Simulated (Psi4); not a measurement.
# B3LYP/cc-pVTZ run of BeBr2 (SMILES [Br][Be][Br])

What is the vertical singlet–triplet gap of BeBr2 at B3LYP/cc-pVTZ? 

The calculation is run with Psi4 1.11.

2 further runs of the same task are left out: 2 set aside as unsound or not needed.

**1. The structure to begin with**

The species is BeBr2 (3 atoms), meant as a singlet with charge 0. As SMILES, `[Br][Be][Br]`. Geometry: a GFN2-xTB relaxation, a rough one for these elements and not checked as a minimum.

Bond lengths: Be1–Br2 1.947 Å, Be1–Br3 1.948 Å. Angles: Br2–Be1–Br3 179.9°.

**2. Energy and forces at B3LYP/cc-pVTZ**

input.inp

```
memory 1600 MB

molecule {
  0 1
  Be     0.001150     0.000660     0.000130
  Br    -0.017030    -0.020690     1.947160
  Br     0.015880     0.020030    -1.947290
  symmetry c1
  no_reorient
  no_com
}

set {
  basis                cc-pVTZ
  puream               true
  e_convergence        1e-09
  d_convergence        1e-08
  scf_type             pk
  dft_radial_points    99
  dft_spherical_points 590
}

E, wfn = gradient('b3lyp', return_wfn=True)
oeprop(wfn, 'QUADRUPOLE', 'MULLIKEN_CHARGES', 'MAYER_INDICES')
```

Command:

```
$ psi4 -i input.inp -o input.out -n 1
```

input.out:

```text
[...]
  Running in c1 symmetry.
[...]
  Nuclear repulsion =  242.523544975852474
[...]
  Multiplicity = 1
[...]
  Nalpha       = 37
  Nbeta        = 37
[...]
    Number of basis functions: 116
[...]
   @RKS iter   1: -5162.77050086938743   -2.48354e+00   1.47809e-02 ADIIS/DIIS
[...]
   @RKS iter  10: -5163.35638264320914    3.63798e-12   3.05916e-09 DIIS
[...]
  @RKS Final Energy: -5163.35638264320914
   => Energetics <=
    Nuclear Repulsion Energy =            242.5235449758524737
    One-Electron Energy =               -7667.9291059639363084
    Two-Electron Energy =                2411.2893271620928317
    DFT Exchange-Correlation Energy =    -149.2401488172178574
    Empirical Dispersion Energy =           0.0000000000000000
    VV10 Nonlocal Energy =                  0.0000000000000000
    Total Energy =                      -5163.3563826432091446
[...]
  -Total Gradient:
     Atom            X                  Y                   Z
    ------   -----------------  -----------------  -----------------
       1        0.000043619820     0.000024472882     0.000105114894
       2       -0.000010751469     0.000001234897    -0.001323424139
       3       -0.000032319354    -0.000025392523     0.001218339619
[...]
 Multipole Moments:
 ------------------------------------------------------------------------------------
     Multipole            Electronic (a.u.)      Nuclear  (a.u.)        Total (a.u.)
 ------------------------------------------------------------------------------------
 L = 1.  Multiply by 2.5417464519 to convert [e a0] to [Debye]
 Dipole X            :          0.0688993           -0.0673687            0.0015305
 Dipole Y            :          0.0395397           -0.0386638            0.0008759
 Dipole Z            :          0.0082336           -0.0076156            0.0006180
 Magnitude           :                                                    0.0018686
 L = 2.  Multiply by 1.3450342976 to convert [e a0^2] to [Debye ang]
 Quadrupole XX       :        -31.1585956            0.0677864          -31.0908092
 Quadrupole XY       :         -0.0840104            0.0838057           -0.0002047
[...]
  Mulliken Charges: (a.u.)
   Center  Symbol    Alpha    Beta     Spin     Total
       1    BE     1.92791  1.92791  0.00000  0.14419
       2    BR    17.53596 17.53596  0.00000 -0.07192
       3    BR    17.53614 17.53614  0.00000 -0.07227
   Total alpha = 37.00000, Total beta = 37.00000, Total charge =  0.00000
  Mayer Bond Indices:
[...]
```

It took 4 min on 1 thread of Intel Xeon 6975P-C (Granite Rapids), shared host; peak memory 1.5 GiB.

**3. The triplet: the energy at UB3LYP/cc-pVTZ**

bebr2.xyz

```xyz
3
BeBr2
Be     0.001150     0.000660     0.000130
Br    -0.017030    -0.020690     1.947160
Br     0.015880     0.020030    -1.947290
```

run.py

```python
import psi4

psi4.set_memory('1600 MB')
psi4.set_num_threads(1)
psi4.core.set_output_file('bebr2.out', False)

with open('bebr2.xyz') as f:
    atoms = ''.join(f.readlines()[2:])
geom = psi4.geometry('0 3\n' + atoms + 'symmetry c1')

psi4.set_options({
    'reference': 'uks',
    'puream': True,
    'e_convergence': 1e-09,
    'd_convergence': 1e-08,
    'scf_type': 'pk',
    'dft_radial_points': 99,
    'dft_spherical_points': 590,
    'maxiter': 200,
})

e_tot, wfn = psi4.energy('b3lyp/cc-pVTZ', return_wfn=True)
psi4.oeprop(wfn, 'QUADRUPOLE', 'MAYER_INDICES', 'MULLIKEN_CHARGES')
print(f'b3lyp/cc-pVTZ energy: {e_tot:.10f} Eh')
for k, v in sorted(psi4.core.scalar_variables().items()):
    print(f'{k:45s} {v:18.10f}')
```

Command:

```
$ python run.py
```

bebr2.out:

```text
[...]
  Running in c1 symmetry.
[...]
  Nuclear repulsion =  242.523544975852474
[...]
  Multiplicity = 3
[...]
  Nalpha       = 38
  Nbeta        = 36
[...]
    Number of basis functions: 116
[...]
   @UKS iter   1: -5162.63077205426998   -2.34381e+00   1.39566e-02 DIIS/ADIIS
[...]
   @UKS iter  15: -5163.12051389147564   -5.45697e-12   3.29962e-09 DIIS
[...]
   @S^2 Observed:                2.004579039E+00
[...]
  @UKS Final Energy: -5163.12051389147564
   => Energetics <=
    Nuclear Repulsion Energy =            242.5235449758524737
    One-Electron Energy =               -7665.6073062462601229
    Two-Electron Energy =                2409.1590242566903726
    DFT Exchange-Correlation Energy =    -149.1957768777595845
    Empirical Dispersion Energy =           0.0000000000000000
    VV10 Nonlocal Energy =                  0.0000000000000000
    Total Energy =                      -5163.1205138914756390
[...]
 Multipole Moments:
 ------------------------------------------------------------------------------------
     Multipole            Electronic (a.u.)      Nuclear  (a.u.)        Total (a.u.)
 ------------------------------------------------------------------------------------
 L = 1.  Multiply by 2.5417464519 to convert [e a0] to [Debye]
 Dipole X            :          0.0148449           -0.0000111            0.0148338
 Dipole Y            :         -0.0005554            0.0000011           -0.0005543
 Dipole Z            :          0.0000000           -0.0000000            0.0000000
 Magnitude           :                                                    0.0148441
 L = 2.  Multiply by 1.3450342976 to convert [e a0^2] to [Debye ang]
 Quadrupole XX       :        -33.3990504            0.1490075          -33.2500429
 Quadrupole XY       :        -11.8331270           11.8821528            0.0490258
[...]
  Mulliken Charges: (a.u.)
   Center  Symbol    Alpha    Beta     Spin     Total
       1    BE     2.64470  1.71590  0.92879 -0.36060
       2    BR    17.67755 17.14208  0.53547  0.18037
       3    BR    17.67775 17.14202  0.53573  0.18023
   Total alpha = 38.00000, Total beta = 36.00000, Total charge =  0.00000
  Mayer Bond Indices:
  Total Bond Index:
  Irrep: 1 Size: 3 x 3
[...]
```

Standard output:

```text
b3lyp/cc-pVTZ energy: -5163.1205138915 Eh
CURRENT ENERGY                                  -5163.1205138915
CURRENT REFERENCE ENERGY                        -5163.1205138915
DD SOLVATION ENERGY                                 0.0000000000
DFT FUNCTIONAL TOTAL ENERGY                     -5163.1205138915
DFT TOTAL ENERGY                                -5163.1205138915
DFT VV10 ENERGY                                     0.0000000000
DFT XC ENERGY                                    -149.1957768778
GRID ELECTRONS ALPHA                               37.9999998449
GRID ELECTRONS BETA                                35.9999998312
GRID ELECTRONS TOTAL                               73.9999996761
NUCLEAR REPULSION ENERGY                          242.5235449759
ONE-ELECTRON ENERGY                             -7665.6073062463
PCM POLARIZATION ENERGY                             0.0000000000
PE ENERGY                                           0.0000000000
SCF ITERATION ENERGY                            -5163.1205138915
SCF ITERATIONS                                     15.0000000000
SCF TOTAL ENERGY                                -5163.1205138915
TWO-ELECTRON ENERGY                              2409.1590242567
XC GRID RADIAL POINTS                              99.0000000000
XC GRID SPHERICAL POINTS                          590.0000000000
XC GRID TOTAL POINTS                           165438.0000000000
```

Wall time 67 s (1 thread of Intel Xeon 6975P-C (Granite Rapids), shared host); peak memory 1.5 GiB.

**4. What came out**

Level: B3LYP/cc-pVTZ.

```
                                        quantity           value
                           singlet: total energy  -5163.35638 Eh
                          singlet: dipole moment          0.00 D
                            singlet: HOMO energy        -8.59 eV
                            singlet: LUMO energy        -0.72 eV
                          singlet: HOMO–LUMO gap         7.87 eV
               singlet: largest force on an atom      0.068 eV/Å
                           triplet: total energy  -5163.12051 Eh
                          triplet: dipole moment          0.04 D
     triplet: HOMO energy (highest over α and β)        -2.39 eV
                                   triplet: ⟨S²⟩           2.005
vertical energy of the triplet above the singlet        6.418 eV
```

At this shape the triplet lies 6.42 eV (619 kJ/mol) above the singlet. Mulliken charges (singlet) run from -0.07 on Br3 to +0.14 on Be1. Mulliken charges (triplet) run from -0.36 on Be1 to +0.18 on Br2; they depend strongly on the basis.
